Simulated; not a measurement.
# B2ClH3OS, SMILES BSB(O)Cl: a geometry optimisation

Computed with an electronic-structure code through its Python package.

Interactive session:
```pycon
>>> import dft as az
>>> import numpy as np
>>> geometry_ang = [
...     ("B", (-0.6687, -0.0274, 1.4384)),
...     ("S", (-0.28, 1.4914, 0.3452)),
...     ("B", (0.6113, 0.416, -0.9055)),
...     ("O", (0.0095, -0.1414, -2.0392)),
...     ("Cl", (2.4513, 0.0979, -0.6988)),
...     ("H", (0.0116, -0.3027, 2.2918)),
...     ("H", (-1.6914, -0.5763, 1.2362)),
...     ("H", (-0.3515, -1.0146, -1.7239)),
... ]
>>> molecule = az.Crystal.molecule()
>>> for symbol, xyz in geometry_ang:
...     molecule = molecule.atom(symbol, xyz)
...
>>> model = molecule.calculation().basis(gaussian="def2-SVP").functional("PBE0")
>>> symbols = [site.symbol for site in molecule.cartesian_sites]
>>> start = np.array([site.position_ang for site in molecule.cartesian_sites], dtype=float)
>>> r = model.relax(force_tolerance=0.02).run().report
>>> end = np.array(r["positions_ang"])
>>> print("reference energy %16.6f eV" % r["reference_energy_ev"])
reference energy    -26788.186484 eV
>>> print("total energy     %16.6f eV" % r["free_energy_ev"])
total energy        -26788.186484 eV
>>> print("occupied orbitals outside the frozen core (up, down):", r["n_occupied"], " frozen:", r["n_frozen"], " virtual:", r["n_virtual"])
occupied orbitals outside the frozen core (up, down): [27, 27]  frozen: 0  virtual: [66, 66]
>>> print("final positions (A) and the move of each atom")
final positions (A) and the move of each atom
>>> for symbol, xyz, old in zip(symbols, end, start):
...     print(f"{symbol:2s} {xyz[0]:10.5f} {xyz[1]:10.5f} {xyz[2]:10.5f}   {np.linalg.norm(xyz - old):7.4f}")
...
B    -0.69273    0.02787    1.67519    0.2443
S    -1.02261    0.06838   -0.07946    1.6604
B     0.59675   -0.03397   -0.96600    0.4542
O     0.59080   -0.03988   -2.30806    0.6485
Cl    2.15104   -0.12355   -0.15994    0.6554
H     0.42733   -0.04143    2.10311    0.5260
H    -1.66904    0.07637    2.37791    1.3153
H    -0.28945    0.00912   -2.69855    1.4148
>>> with open("b2clh3os_opt.xyz", "w") as handle:
...     handle.write(f"{len(symbols)}\nrelaxed B2ClH3OS\n")
...     handle.writelines(f"{s:2s} {x:11.6f} {y:11.6f} {z:11.6f}\n" for s, (x, y, z) in zip(symbols, end))
...
19
```

File `b2clh3os_opt.xyz` afterwards:
```text
8
relaxed B2ClH3OS
B    -0.692732    0.027868    1.675187
S    -1.022606    0.068378   -0.079461
B     0.596750   -0.033966   -0.966001
O     0.590803   -0.039884   -2.308064
Cl    2.151039   -0.123554   -0.159937
H     0.427334   -0.041430    2.103113
H    -1.669035    0.076368    2.377911
H    -0.289453    0.009120   -2.698547
```

Total energies depend on the basis set; only differences at equal settings carry meaning. The end point is the stationary point reached from this start; no frequency run checks that it is a minimum, and the basis set is modest. Finished in 2.2 min on 1 thread of Arm Neoverse V1, with other jobs on the host, peak memory 0.26 GiB.
